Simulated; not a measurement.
# Cs2AlS4: one candidate structure, part 2 of 3

Where does Cs2AlS4 go from the start given, K2NiF4 type (I4/mmm, No. 139)?

DFT PBE, scalar-relativistic, plane waves, PAW. Earlier steps stand in the parts before.

## 3. Coarse relaxation

input.yaml

```yaml
crystal:
  lattice:
    - [-2.4034100608, 2.4034100608, 7.8384826503]
    - [2.4034100608, -2.4034100608, 7.8384826503]
    - [2.4034100608, 2.4034100608, -7.8384826503]
  atoms:
    - { symbol: Cs, position: [0.35377, 0.35377, 0.0] }
    - { symbol: Cs, position: [0.64623, 0.64623, 0.0] }
    - { symbol: Al, position: [0.0, 0.0, 0.0] }
    - { symbol: S, position: [0.5, 0.0, 0.5] }
    - { symbol: S, position: [0.0, 0.5, 0.5] }
    - { symbol: S, position: [0.15331, 0.15331, 0.0] }
    - { symbol: S, position: [0.84669, 0.84669, 0.0] }
basis:
  ecutwfc: 420
kpoints:
  mp_grid: { grid: [6, 6, 6] }
hamiltonian:
  xc: pbe
scf:
  occupations: { method: gaussian, width: 0.1 }
  lower_state_search: "off"
output:
  forces: true
  stress: true
  eigenvalues: true
relax:
  adjacent_minimum: "off"
  f_tol: 0.04
  max_steps: 70
  cell: { stress_tol: 0.4 }
```

The run is started by

```console
$ dft run input.yaml --threads 1 --pin off --max-ram 2560MiB --backend cpu --events-out ev --progress --plain --runs-dir out
```

Output:

```text
Warning: RAYON_NUM_THREADS=1 ignored (pool sized by the plan → 1); use --threads N
basis.fft_grid_basis auto: the FFT boxes are laid along the combinations [[1, 0, 1], [0, 1, 1], [0, 0, 1]] of the cell's own vectors, 4.807, 4.807 and 8.544 Å long. The dense box has 36×36×60 points. Along the cell's own vectors, as sized, it would have 60×60×60, 2.78 times as many. Of the 16 symmetry operations that the crystal satisfies within crystal.symmetry.tolerance (time reversal apart; of a slab, those that keep its plane) the dense box along the cell's own vectors carries 16, and the one as laid loses 12 of those. basis.fft_grid_basis: typed keeps the cell's own vectors: state it where this run's energies or levels are differenced outside the engine with another run's, or held beside a run that keeps those vectors.
Engine: dft, aarch64-unknown-linux-gnu
Pseudopotentials: kind: paw
Pseudopotential: Cs, paw, valence charge 9, recommended cutoff 420 eV (normal), Cs.paw
Pseudopotential: Al, paw, valence charge 3, recommended cutoff 420 eV (normal), Al.paw
Pseudopotential: S, paw, valence charge 6, recommended cutoff 420 eV (normal), S.paw
Functional definition: PBE
  parameter kappa = 0.804
  parameter beta = 0.06672455060314922
  exchange = pbe_x(kappa = kappa, mu = beta*pi^2/3)
  correlation = pbe_c(beta = beta)
Crystal: 7 atoms, lattice volume = 181.112 Å³
Basis set: ecut = 420 eV, 3559 PW (Γ), FFT grids on a1+a3, a2+a3, a3, exchange–correlation on 72×72×120 points (8 copies of the dense FFT grid, shifted against one another)
Bands: 30, of which v1, the nominal top of the filled ones, is band 23 counted from 1 (22 counted from 0)
Symmetry: 16 space group operations
Space group: I4/mmm (ITA 139), of the structure as read, at distance tolerance 5.7e-5 Å
k-points: 30 of 216
Non-local potential: Cs, projectors of the file, l = 0: 3, l = 1: 2, l = 2: 2, l = 3: 2
Non-local potential: Al, projectors of the file, l = 0: 2, l = 1: 2, l = 2: 1
Non-local potential: S, projectors of the file, l = 0: 2, l = 1: 2, l = 2: 2
PAW form: soft (Blöchl's): semilocal exchange-correlation on the pseudo side does not see the compensation charge
PAW one-centre angular grid: Cs, 194 points (default); XC on 64 Gauss nodes
PAW one-centre angular grid: Al, 110 points (default); XC on 64 Gauss nodes
PAW one-centre angular grid: S, 110 points (default); XC on 64 Gauss nodes
Initial density: superposition of atomic densities (neutral atoms: chi_scale 0, normalization atom), corrected by the library's trained network
Initial wavefunctions: pseudopotential atomic-orbital guess
Functional: x = pbe(κ = 0.804, μ = 0.2195149727645171), c = pbe(β = 0.06672455060314922)
SCF iter   1: F=—  HF=-15490.651080 eV  |F-HF|=—  |Δ(HF+E_count)|=         —  Δρ=1.87e-3  dr2=7.87e-3  ethr=1.77e-3  ⟨swp⟩=8.9  Hψ=4990  notcnv=0  defer=16
preconditioner: auto → LDOS  [metal: Δε(μ)=0.026 eV  Ē_g=9.742 eV  σ=0.100 eV  W_gap=0.14  n_scr=32 (ndim 8)  ℏωp=17.7 eV  f_vac=0.017  D(μ)=6.69/eV (n_scr^D=50)  β→1.0]
SCF iter   2: F=—  HF=-15490.651968 eV  |F-HF|=—  |Δ(HF+E_count)|=   8.88e-4  Δρ=1.16e-3  dr2=4.57e-3  ethr=1.75e-5  ⟨swp⟩=2.0  Hψ=1780  notcnv=0  defer=19
SCF iter   3: F=—  HF=-15490.650758 eV  |F-HF|=—  |Δ(HF+E_count)|=   1.21e-3  Δρ=2.47e-4  dr2=1.34e-4  ethr=1.02e-5  ⟨swp⟩=2.0  Hψ=1379  notcnv=0  defer=19
SCF iter   4: F=—  HF=-15490.650788 eV  |F-HF|=—  |Δ(HF+E_count)|=   3.06e-5  Δρ=7.57e-5  dr2=1.48e-5  ethr=2.97e-7  ⟨swp⟩=2.0  Hψ=1484  notcnv=0  defer=19
SCF iter   5: F=—  HF=-15490.650818 eV  |F-HF|=—  |Δ(HF+E_count)|=   3.00e-5  Δρ=1.75e-5  dr2=1.40e-6  ethr=3.30e-8  ⟨swp⟩=2.0  Hψ=1434  notcnv=0  defer=19
SCF iter   6: F=—  HF=-15490.650819 eV  |F-HF|=—  |Δ(HF+E_count)|=   2.21e-7  Δρ=7.54e-6  dr2=1.31e-7  ethr=3.12e-9  ⟨swp⟩=2.1  Hψ=1407  notcnv=0  defer=19
SCF iter   7: F=-15490.650819 eV  HF=-15490.650819 eV  |F-HF|=7.21e-9  |Δ(HF+E_count)|=   2.81e-8  Δρ=1.69e-6  dr2=1.04e-8  ethr=2.22e-10  ⟨swp⟩=10.2  Hψ=4261  notcnv=0
SCF 1 converged in 7 iterations: F = -15490.650819 eV  dr2 = 1.04e-8
relax step   1: F+E_penalty+E_count = -15490.65081852 eV  Δ(F+E_penalty+E_count) = +0.000e0 eV  max|allowed force component| = 1.388e0 eV/Å  Δτ_max = 0.0000 Å  P = +3.694 GPa  Ω = 181.112 Å³  (7 SCF iters, dr2 threshold 1.00e-7 eV, accepted)
Crystal: 7 atoms, lattice volume = 196.780 Å³
Basis set: ecut = 420 eV, 3799 PW (Γ), FFT grids on a1+a3, a2+a3, a3, exchange–correlation on 72×72×120 points (8 copies of the dense FFT grid, shifted against one another)
Initial density: handed on by an earlier stage of this run
Initial wavefunctions: those handed on with the density
iter 1 solved again at ethr=2.63e-4 eV; its pass at ethr=3.10e-3 eV (dr2=1.18e-1 eV) is discarded
SCF iter   1: F=—  HF=-15491.308297 eV  |F-HF|=—  |Δ(HF+E_count)|=         —  Δρ=6.02e-3  dr2=1.20e-1  ethr=2.63e-4  ⟨swp⟩=2.3  Hψ=5635  notcnv=0
preconditioner: auto → LDOS  [metal: Δε(μ)=0.032 eV  Ē_g=9.638 eV  σ=0.100 eV  W_gap=0.18  n_scr=32 (ndim 8)  ℏωp=16.9 eV  f_vac=0.036  D(μ)=6.38/eV (n_scr^D=50)  β→1.0]
SCF iter   2: F=—  HF=-15491.288300 eV  |F-HF|=—  |Δ(HF+E_count)|=   2.00e-2  Δρ=2.04e-3  dr2=1.58e-2  ethr=2.63e-4  ⟨swp⟩=2.4  Hψ=1610  notcnv=0
SCF iter   3: F=—  HF=-15491.286355 eV  |F-HF|=—  |Δ(HF+E_count)|=   1.94e-3  Δρ=1.06e-3  dr2=7.87e-3  ethr=3.51e-5  ⟨swp⟩=2.1  Hψ=1501  notcnv=0
SCF iter   4: F=—  HF=-15491.285210 eV  |F-HF|=—  |Δ(HF+E_count)|=   1.14e-3  Δρ=4.17e-4  dr2=9.63e-4  ethr=1.75e-5  ⟨swp⟩=2.0  Hψ=1074  notcnv=0
SCF iter   5: F=—  HF=-15491.285079 eV  |F-HF|=—  |Δ(HF+E_count)|=   1.31e-4  Δρ=8.70e-5  dr2=5.66e-5  ethr=2.14e-6  ⟨swp⟩=2.6  Hψ=1353  notcnv=0
SCF iter   6: F=—  HF=-15491.285372 eV  |F-HF|=—  |Δ(HF+E_count)|=   2.93e-4  Δρ=3.44e-5  dr2=3.41e-6  ethr=1.26e-7  ⟨swp⟩=2.0  Hψ=1195  notcnv=0
SCF iter   7: F=-15491.285372 eV  HF=-15491.285372 eV  |F-HF|=5.92e-8  |Δ(HF+E_count)|=   5.82e-7  Δρ=7.83e-6  dr2=2.22e-7  ethr=1.56e-9  ⟨swp⟩=7.9  Hψ=4367  notcnv=0
SCF 2 converged in 7 iterations: F = -15491.285372 eV  dr2 = 2.22e-7
relax step   2: F+E_penalty+E_count = -15491.28537223 eV  Δ(F+E_penalty+E_count) = -6.346e-1 eV  max|allowed force component| = 5.899e-1 eV/Å  Δτ_max = 0.1974 Å  P = +1.460 GPa  Ω = 196.780 Å³  energy of the carried Pulay correction = -5.969e-4 eV  (7 SCF iters, dr2 threshold 7.00e-7 eV, accepted)
Crystal: 7 atoms, lattice volume = 212.206 Å³
Basis set: ecut = 420 eV, 4201 PW (Γ), FFT grids on a1+a3, a2+a3, a3, exchange–correlation on 72×72×120 points (8 copies of the dense FFT grid, shifted against one another)
iter 1 solved again at ethr=1.92e-4 eV; its pass at ethr=3.10e-3 eV (dr2=8.66e-2 eV) is discarded
SCF iter   1: F=—  HF=-15491.442558 eV  |F-HF|=—  |Δ(HF+E_count)|=         —  Δρ=3.67e-3  dr2=8.49e-2  ethr=1.92e-4  ⟨swp⟩=2.3  Hψ=5665  notcnv=0
preconditioner: auto → LDOS  [metal: Δε(μ)=0.003 eV  Ē_g=9.539 eV  σ=0.100 eV  W_gap=0.02  n_scr=32 (ndim 8)  ℏωp=16.3 eV  f_vac=0.059  D(μ)=6.12/eV (n_scr^D=42)  β→1.0]
SCF iter   2: F=—  HF=-15491.429116 eV  |F-HF|=—  |Δ(HF+E_count)|=   1.34e-2  Δρ=1.24e-3  dr2=5.60e-3  ethr=1.89e-4  ⟨swp⟩=2.3  Hψ=1391  notcnv=0
SCF iter   3: F=—  HF=-15491.429054 eV  |F-HF|=—  |Δ(HF+E_count)|=   6.17e-5  Δρ=5.78e-4  dr2=3.26e-3  ethr=1.24e-5  ⟨swp⟩=2.0  Hψ=1395  notcnv=0
SCF iter   4: F=—  HF=-15491.428518 eV  |F-HF|=—  |Δ(HF+E_count)|=   5.36e-4  Δρ=1.97e-4  dr2=2.15e-4  ethr=7.24e-6  ⟨swp⟩=2.1  Hψ=1380  notcnv=0
SCF iter   5: F=—  HF=-15491.428722 eV  |F-HF|=—  |Δ(HF+E_count)|=   2.04e-4  Δρ=5.12e-5  dr2=1.34e-5  ethr=4.77e-7  ⟨swp⟩=2.5  Hψ=1540  notcnv=0
SCF iter   6: F=-15491.428722 eV  HF=-15491.428722 eV  |F-HF|=8.13e-8  |Δ(HF+E_count)|=   6.03e-7  Δρ=9.21e-6  dr2=2.72e-7  ethr=1.56e-9  ⟨swp⟩=6.5  Hψ=5010  notcnv=0
SCF 3 converged in 6 iterations: F = -15491.428722 eV  dr2 = 2.72e-7
relax step   3: F+E_penalty+E_count = -15491.42872167 eV  Δ(F+E_penalty+E_count) = -1.433e-1 eV  max|allowed force component| = 2.715e-1 eV/Å  Δτ_max = 0.1072 Å  P = -0.146 GPa  Ω = 212.206 Å³  energy of the carried Pulay correction = -1.138e-3 eV  (6 SCF iters, dr2 threshold 7.00e-7 eV, accepted)
Crystal: 7 atoms, lattice volume = 211.930 Å³
Basis set: ecut = 420 eV, 4145 PW (Γ), FFT grids on a1+a3, a2+a3, a3, exchange–correlation on 72×72×120 points (8 copies of the dense FFT grid, shifted against one another)
iter 1 solved again at ethr=4.32e-4 eV; its pass at ethr=3.10e-3 eV (dr2=1.94e-1 eV) is discarded
SCF iter   1: F=—  HF=-15491.460966 eV  |F-HF|=—  |Δ(HF+E_count)|=         —  Δρ=4.70e-3  dr2=1.96e-1  ethr=4.32e-4  ⟨swp⟩=2.3  Hψ=4889  notcnv=0
preconditioner: auto → LDOS  [metal: Δε(μ)=0.078 eV  Ē_g=9.531 eV  σ=0.100 eV  W_gap=0.39  n_scr=32 (ndim 8)  ℏωp=16.3 eV  f_vac=0.051  D(μ)=5.50/eV (n_scr^D=32)  β→1.0]
SCF iter   2: F=—  HF=-15491.441757 eV  |F-HF|=—  |Δ(HF+E_count)|=   1.92e-2  Δρ=2.51e-3  dr2=2.89e-2  ethr=4.32e-4  ⟨swp⟩=2.7  Hψ=1690  notcnv=0
SCF iter   3: F=—  HF=-15491.434401 eV  |F-HF|=—  |Δ(HF+E_count)|=   7.36e-3  Δρ=1.11e-3  dr2=1.15e-2  ethr=6.42e-5  ⟨swp⟩=2.0  Hψ=1570  notcnv=0
SCF iter   4: F=—  HF=-15491.432944 eV  |F-HF|=—  |Δ(HF+E_count)|=   1.46e-3  Δρ=5.24e-4  dr2=2.70e-3  ethr=2.56e-5  ⟨swp⟩=1.0  Hψ=900  notcnv=0
SCF iter   5: F=—  HF=-15491.432566 eV  |F-HF|=—  |Δ(HF+E_count)|=   3.78e-4  Δρ=1.31e-4  dr2=1.50e-4  ethr=6.00e-6  ⟨swp⟩=2.0  Hψ=1163  notcnv=0
SCF iter   6: F=—  HF=-15491.432515 eV  |F-HF|=—  |Δ(HF+E_count)|=   5.09e-5  Δρ=2.25e-5  dr2=2.15e-6  ethr=3.33e-7  ⟨swp⟩=2.2  Hψ=1378  notcnv=0
SCF iter   7: F=-15491.432515 eV  HF=-15491.432515 eV  |F-HF|=1.54e-8  |Δ(HF+E_count)|=   9.46e-8  Δρ=3.83e-6  dr2=4.95e-8  ethr=1.56e-9  ⟨swp⟩=7.5  Hψ=4399  notcnv=0
SCF 4 converged in 7 iterations: F = -15491.432515 eV  dr2 = 4.95e-8
relax step   4: F+E_penalty+E_count = -15491.43251528 eV  Δ(F+E_penalty+E_count) = -3.794e-3 eV  max|allowed force component| = 3.259e-1 eV/Å  Δτ_max = 0.0658 Å  P = +0.448 GPa  Ω = 211.930 Å³  energy of the carried Pulay correction = -1.129e-3 eV  (7 SCF iters, dr2 threshold 7.00e-7 eV, accepted)
Crystal: 7 atoms, lattice volume = 213.116 Å³
Basis set: ecut = 420 eV, 4177 PW (Γ), FFT grids on a1+a3, a2+a3, a3, exchange–correlation on 72×72×120 points (8 copies of the dense FFT grid, shifted against one another)
iter 1 solved again at ethr=6.15e-5 eV; its pass at ethr=3.10e-3 eV (dr2=2.77e-2 eV) is discarded
SCF iter   1: F=—  HF=-15491.448225 eV  |F-HF|=—  |Δ(HF+E_count)|=         —  Δρ=1.82e-3  dr2=2.84e-2  ethr=6.15e-5  ⟨swp⟩=2.3  Hψ=3984  notcnv=0
preconditioner: auto → LDOS  [metal: Δε(μ)=0.017 eV  Ē_g=9.523 eV  σ=0.100 eV  W_gap=0.09  n_scr=32 (ndim 8)  ℏωp=16.3 eV  f_vac=0.056  D(μ)=5.46/eV (n_scr^D=32)  β→1.0]
SCF iter   2: F=—  HF=-15491.444963 eV  |F-HF|=—  |Δ(HF+E_count)|=   3.26e-3  Δρ=9.52e-4  dr2=3.95e-3  ethr=6.15e-5  ⟨swp⟩=2.6  Hψ=1532  notcnv=0
SCF iter   3: F=—  HF=-15491.444050 eV  |F-HF|=—  |Δ(HF+E_count)|=   9.13e-4  Δρ=4.46e-4  dr2=1.86e-3  ethr=8.77e-6  ⟨swp⟩=2.1  Hψ=1544  notcnv=0
SCF iter   4: F=—  HF=-15491.443802 eV  |F-HF|=—  |Δ(HF+E_count)|=   2.48e-4  Δρ=1.96e-4  dr2=3.70e-4  ethr=4.13e-6  ⟨swp⟩=1.0  Hψ=900  notcnv=0
SCF iter   5: F=—  HF=-15491.443829 eV  |F-HF|=—  |Δ(HF+E_count)|=   2.64e-5  Δρ=4.46e-5  dr2=1.64e-5  ethr=8.22e-7  ⟨swp⟩=2.0  Hψ=1110  notcnv=0
SCF iter   6: F=-15491.443827 eV  HF=-15491.443827 eV  |F-HF|=1.78e-8  |Δ(HF+E_count)|=   1.35e-6  Δρ=7.97e-6  dr2=1.46e-7  ethr=1.56e-9  ⟨swp⟩=6.3  Hψ=4796  notcnv=0
SCF 5 converged in 6 iterations: F = -15491.443827 eV  dr2 = 1.46e-7
relax step   5: F+E_penalty+E_count = -15491.44382734 eV  Δ(F+E_penalty+E_count) = -1.131e-2 eV  max|allowed force component| = 1.048e-2 eV/Å  Δτ_max = 0.0257 Å  P = -0.006 GPa  Ω = 213.116 Å³  energy of the carried Pulay correction = -1.169e-3 eV  (6 SCF iters, dr2 threshold 7.00e-7 eV, accepted)
Basis set: ecut = 420 eV, 4177 PW (Γ), FFT grids on a1+a3, a2+a3, a3, exchange–correlation on 72×72×128 points (8 copies of the dense FFT grid, shifted against one another)
Initial wavefunctions: pseudopotential atomic-orbital guess (no wavefunctions were taken with the density)
iter 1 solved again at ethr=4.69e-7 eV; its pass at ethr=3.10e-3 eV (dr2=2.11e-4 eV) is discarded
SCF iter   1: F=—  HF=-15491.447690 eV  |F-HF|=—  |Δ(HF+E_count)|=         —  Δρ=9.46e-5  dr2=2.59e-6  ethr=4.69e-7  ⟨swp⟩=3.1  Hψ=7561  notcnv=0
preconditioner: auto → LDOS  [metal: Δε(μ)=0.015 eV  Ē_g=9.524 eV  σ=0.100 eV  W_gap=0.09  n_scr=32 (ndim 8)  ℏωp=16.3 eV  f_vac=0.056  D(μ)=5.40/eV (n_scr^D=32)  β→1.0]
SCF iter   2: F=—  HF=-15491.447944 eV  |F-HF|=—  |Δ(HF+E_count)|=   2.53e-4  Δρ=7.52e-6  dr2=2.01e-7  ethr=5.76e-9  ⟨swp⟩=2.0  Hψ=1548  notcnv=0
SCF iter   3: F=—  HF=-15491.447944 eV  |F-HF|=—  |Δ(HF+E_count)|=   7.62e-9  Δρ=3.48e-6  dr2=6.64e-8  ethr=4.48e-10  ⟨swp⟩=2.8  Hψ=1695  notcnv=0
SCF iter   4: F=—  HF=-15491.447944 eV  |F-HF|=—  |Δ(HF+E_count)|=   1.18e-8  Δρ=9.89e-7  dr2=5.61e-9  ethr=1.48e-10  ⟨swp⟩=2.0  Hψ=1171  notcnv=0
SCF iter   5: F=-15491.447944 eV  HF=-15491.447944 eV  |F-HF|=7.68e-10  |Δ(HF+E_count)|=  7.82e-10  Δρ=3.39e-7  dr2=8.95e-10  ethr=9.96e-12  ⟨swp⟩=6.5  Hψ=3845  notcnv=0
SCF 6 converged in 5 iterations: F = -15491.447944 eV  dr2 = 8.95e-10
relax step   6: F+E_penalty+E_count = -15491.44794363 eV  Δ(F+E_penalty+E_count) = -4.116e-3 eV  max|allowed force component| = 1.289e-2 eV/Å  Δτ_max = 0.0000 Å  P = +0.025 GPa  Ω = 213.116 Å³  stress off target by 1.28e-1 GPa  SCF on the basis re-selected at this cell (its energy is not comparable with the rows above)  (5 SCF iters)
basis re-selected at this cell: Δ(F+E_penalty+E_count) = -4.116e-3 eV, ΔP = +0.031 GPa vs the last step (what re-selecting the basis moved, of the pressure what is left beyond the Pulay correction that the steps carried, after the strain that the cell walked since its last selection, with what the two solves' SCF thresholds leave and, on support functions, any second-order correction that the steps lacked; it is no measure of the basis error at this ecutwfc). The dense FFT grid was sized anew with the basis: this SCF ran on 36×36×64 points, the steps before it on 36×36×60, so part of this shift can come from that change (see relax.cell in the input reference). This SCF's stress stands 1.28e-1 GPa from its target on what of the cell is left free (relax.cell.stress_tol is 4.00e-1 GPa) and its largest allowed force component is 1.29e-2 eV/Å (relax.f_tol is 4.00e-2 eV/Å): within both
SCF converged after 5 iterations
Free energy (F): -15491.447944 eV
Harris-Foulkes:  -15491.447944 eV  (|F-HF|=7.68e-10)
Internal energy: -15491.420930 eV  (E = F + TS)
E sigma→0 (E₀):  -15491.434437 eV
Entropy (-TS):   -0.027014 eV (-3.859 meV/atom)
Fermi energy:    4.001288 eV
--- Per-component energies (eV) ---
  E_band       = -114.880607
  E_kinetic    = 733.325610
  E_local      = -1113.073402  (includes V_loc(G=0)·N_el)
  E_nonlocal   = 183.926489
  E_hartree    = 387.672419
  E_xc         = -775.663179
  E_vxc        = -630.008659  (∫ρ·V_xc dr)
  E_paw        = -13001.378141  (= ΣΔE_a)
  E_vpaw       = -64.395114  (= ΣTr[D̂ρ^β])
  E_aug_tail   = 0.000001  (compensation charges beyond the density's cutoff)
  E_ewald      = -1906.230727
  E_smearing   = -0.027014  (= −TS)
  E_closure    = -0.000000  (closes the sum)
  Σ components = -15491.447944   (vs F -15491.447944, Δ=0.00e0)
--- Forces (eV/Å), atoms counted from 1 ---
  atom   1  Cs    -0.00000000    -0.00000000     0.00193744
  atom   2  Cs    -0.00000000    -0.00000000    -0.00193744
  atom   3  Al    -0.00000000     0.00000000    -0.00000000
  atom   4  S      0.00000000     0.00000000    -0.00000000
  atom   5  S      0.00000000     0.00000000    -0.00000000
  atom   6  S     -0.00000000     0.00000000    -0.01289455
  atom   7  S     -0.00000000     0.00000000     0.01289455
  max |Σ_I F_I| component: 3.47e-18 eV/Å
--- Stress (GPa, compression-positive) ---
       -0.026108       0.000000      -0.000000
        0.000000      -0.026108       0.000000
        0.000000       0.000000       0.127685
  P = ⅓ Tr σ = 0.0252 GPa (0.252 kbar)
--- Band table (eV; the first three rows and the last of 30) ---
  k-point 0: bands = ["-16.3433", "-16.3159", "-8.5300", "-7.1503", "-6.8316", "-6.6624", "-3.2336", "-3.2277", "-3.2277", "-3.1787", "-3.1787", "-3.1270", "0.2915", "0.2915", "1.0199", "1.1513", "3.0246", "3.1868", "3.1868", "3.4856", "3.4856", "3.6217", "4.0786", "4.0786", "6.9857", "8.4470", "8.7753", "8.9081", "9.2954", "9.2954"]
  k-point 1: bands = ["-16.3344", "-16.3132", "-8.3781", "-7.1702", "-7.0032", "-6.7421", "-3.3004", "-3.2840", "-3.1797", "-3.1499", "-3.1203", "-3.0737", "-0.5545", "0.8287", "1.1812", "1.8227", "2.4766", "2.5152", "2.9085", "3.5200", "3.5871", "3.7996", "4.0150", "4.0407", "7.4612", "8.4935", "8.8828", "9.5710", "9.7417", "9.8069"]
  k-point 2: bands = ["-16.3176", "-16.3086", "-7.9554", "-7.3025", "-7.1468", "-6.9522", "-3.4413", "-3.3737", "-3.2301", "-3.2073", "-3.1668", "-3.1423", "-1.3279", "1.3509", "1.9163", "2.0993", "2.1160", "2.2353", "2.6319", "3.4589", "3.6672", "4.1827", "4.1905", "4.2000", "8.3399", "8.7613", "8.7964", "10.1612", "10.3688", "10.3953"]
  k-point 29: bands = ["-16.3385", "-16.3207", "-8.5469", "-7.1314", "-6.8316", "-6.6283", "-3.4112", "-3.2679", "-3.2679", "-3.1364", "-3.1364", "-3.0566", "0.2982", "0.2982", "1.0938", "1.3705", "3.0325", "3.1475", "3.1475", "3.3256", "3.4502", "3.4502", "4.1171", "4.1171", "7.0775", "8.1091", "8.8135", "9.3878", "9.5536", "9.9275"]
--- Relaxed structure (5 steps of the walk, 5 accepted, 1 SCFs on fresh bases) ---
  F+E_penalty+E_count = -15491.44794363 eV   max|allowed force component| = 1.289e-2 eV/Å   (the final SCF, on the basis selected at the relaxed cell)
  cell:  # Å, volume = 213.1157 Å³
    - [-2.490936063820685, 2.490936063820685, 8.586780596325005]
    - [2.490936063820685, -2.490936063820685, 8.586780596325005]
    - [2.490936063820685, 2.490936063820685, -8.586780596325005]
  atoms:
    - { symbol: Cs, position: [0.34873912282264213, 0.34873912282264213, 2.151120922957611e-34] }
    - { symbol: Cs, position: [0.6512608771773579, 0.6512608771773579, 8.724325788775179e-35] }
    - { symbol: Al, position: [1.8969306980537115e-19, 1.8969306980537112e-19, -1.1481141190507571e-34] }
    - { symbol: S, position: [0.5, 1.8969306980537108e-19, 0.5] }
    - { symbol: S, position: [1.8969306980537117e-19, 0.5, 0.5] }
    - { symbol: S, position: [0.1313850884685013, 0.1313850884685013, -4.406880094740101e-35] }
    - { symbol: S, position: [0.8686149115314988, 0.8686149115314988, 4.5455034158328887e-35] }
```

Wall time 61 s (1 thread of Arm Neoverse V2, shared host); peak memory 0.51 GiB.

Relaxation path:

```
step  energy from step 1 (eV/cell)  largest force component (eV/Å)  pressure (GPa)  volume (Å³)
   1                        0.0000                          1.3877            3.69       181.11
   2                       -0.6346                          0.5899            1.46       196.78
   3                       -0.7779                          0.2715           -0.15       212.21
   4                       -0.7817                          0.3259            0.45       211.93
   5                       -0.7930                          0.0105           -0.01       213.12
   6                       -0.7971                          0.0129            0.03       213.12
```

Step 1 is the start. Step 6 repeats the geometry before it on a plane-wave basis chosen anew for that cell, so its energy need not be comparable with the rows above.

Lengths and angles in the start's conventional setting:

|  | before | after | change |
| --- | --- | --- | --- |
| a (Å) | 4.807 | 4.982 | +3.6 % |
| b (Å) | 4.807 | 4.982 | +3.6 % |
| c (Å) | 15.677 | 17.174 | +9.5 % |
| volume (Å³/atom) | 25.87 | 30.45 | +17.7 % |
| shortest distance (Å) | 2.403 | 2.256 | -6.1 % |
| space group (0.01 Å) | I4/mmm | I4/mmm | same |

Forces and stress were held to the start's 16 operations: a distortion of lower symmetry was not tested.

(Part 2 of 3 ends here.)
